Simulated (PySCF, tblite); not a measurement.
# C₅H₈BOP: geometry, infrared bands and NMR shifts

Wanted: the infrared bands and NMR shifts of C₅H₈BOP (`C#C/C(C=O)=C/[BH2-][PH3+]`), by calculation.

Programs: tblite 0.8.0 and PySCF 2.14.0, with density-fitted response routines of our own. Each step states its level of theory. These are calculated values for one molecule in the gas phase, unless marked as measured. Atoms are numbered from 0 throughout.

## 1. The starting structure

16 atoms, charge 0, multiplicity 1; geometry from: force field or distance geometry start.

Bonds of the start (Å): C0–C1 1.19, C1–C2 1.46, C2–C3 1.48, C3–O4 1.26, C2–C5 1.33, C5–B6 1.59, B6–P7 1.90, C0–H8 1.06, C3–H9 1.08, C5–H10 1.08, B6–H11 1.20, B6–H12 1.18, P7–H13 1.40, P7–H14 1.40, P7–H15 1.40.

## 2. Relaxing the molecule with GFN2-xTB

The job: settings as JSON, then the geometry in Å.

```
{"job": {"kind": "relax", "xc": "GFN2-xTB", "basis": "xTB"}, "charge": 0, "multiplicity": 1}
C     -3.350700     1.394500     0.432800
C     -2.420100     0.697900     0.165100
C     -1.275700    -0.153100    -0.131700
C     -1.535300    -1.449600    -0.790800
O     -2.710300    -1.823900    -1.047300
C     -0.059000     0.290800     0.175800
B      1.288000    -0.507500    -0.098200
P      2.794000     0.486700     0.510000
H     -4.182900     2.011900     0.662000
H     -0.724200    -2.123700    -1.029000
H      0.044500     1.260600     0.650300
H      1.253700    -1.553900     0.488000
H      1.397600    -0.711200    -1.253100
H      2.673900     0.718800     1.885500
H      3.960100    -0.240900     0.254900
H      2.838800     1.711500    -0.167600
```

Run with:

```sh
OMP_NUM_THREADS=1 python probes_run.py task.json out
```

The driver reads the jobs from task.json and runs them one after another.

**Question.** This job is followed by: GFN2-xTB harmonic vibrations, gas phase; GIAO PBE0/pcSseg-1 NMR shielding, non-relativistic, gas phase. Predict these results of the whole session: strongest single infrared mode (GFN2-xTB); zero-point energy (GFN2-xTB); ¹³C shifts against TMS (PBE0/pcSseg-1); ¹H shifts against TMS (PBE0/pcSseg-1, means over atoms taken as alike); ¹⁷O shifts against H2O (PBE0/pcSseg-1); ¹¹B shifts against BF3·OEt2 (PBE0/pcSseg-1); ³¹P shifts against H3PO4 (PBE0/pcSseg-1); surface potential, least and greatest.

**Answer**, as computed:

```
                                                              quantity                                value
                             strongest single infrared mode (GFN2-xTB)                1734 cm⁻¹, 447 km/mol
                                          zero-point energy (GFN2-xTB)                        66.7 kcal/mol
                                ¹³C shifts against TMS (PBE0/pcSseg-1)  194.9, 175.1, 134.2, 87.8, 86.1 ppm
¹H shifts against TMS (PBE0/pcSseg-1, means over atoms taken as alike)    10.14, 7.68, 3.79, 2.58, 2.55 ppm
                                ¹⁷O shifts against H2O (PBE0/pcSseg-1)                            689.1 ppm
                           ¹¹B shifts against BF3·OEt2 (PBE0/pcSseg-1)                            -43.1 ppm
                              ³¹P shifts against H3PO4 (PBE0/pcSseg-1)                           -167.9 ppm
                                 surface potential, least and greatest                   -2.14 V and 2.01 V
```

The optimisation took 56 steps and gained 0.580 eV; among the close pairs (by a distance rule), C3–O4 changed most, from 1.260 to 1.207 Å. No mode is imaginary among the 42: a minimum at this level. The strongest single mode, at 1734 cm⁻¹, moves mainly C3 and O4. GFN2-xTB is a fitted tight-binding method: band positions and strengths are rough. Its intensities can rank the bands wrongly. C3 (aldehyde carbonyl carbon) lies farthest downfield among carbon, at 194.9 ppm; low-lying n→π* states of the double bond to the heteroatom give a large paramagnetic term (-253 ppm). H9 (hydrogen on an aldehyde carbonyl carbon) lies farthest downfield among hydrogen, at 10.14 ppm; deshielded by the polar, anisotropic C=O bond. At PBE0/pcSseg-1: The largest span, 1421 ppm, is at O4, where the paramagnetic term is -746 ppm. At PBE0/pcSseg-1, counted by nearest atom on the grid, the HOMO lies on C0 28 %; C2, C5 about 18 % each, the LUMO on C5 30 %; O4 16 %.

Wall times with 16 atoms in the input: PBE0/pcSseg-1 NMR shielding in PySCF, 66 s, on one thread of Arm Neoverse N1. The times give a sense of scale. The hosts were shared with other jobs.
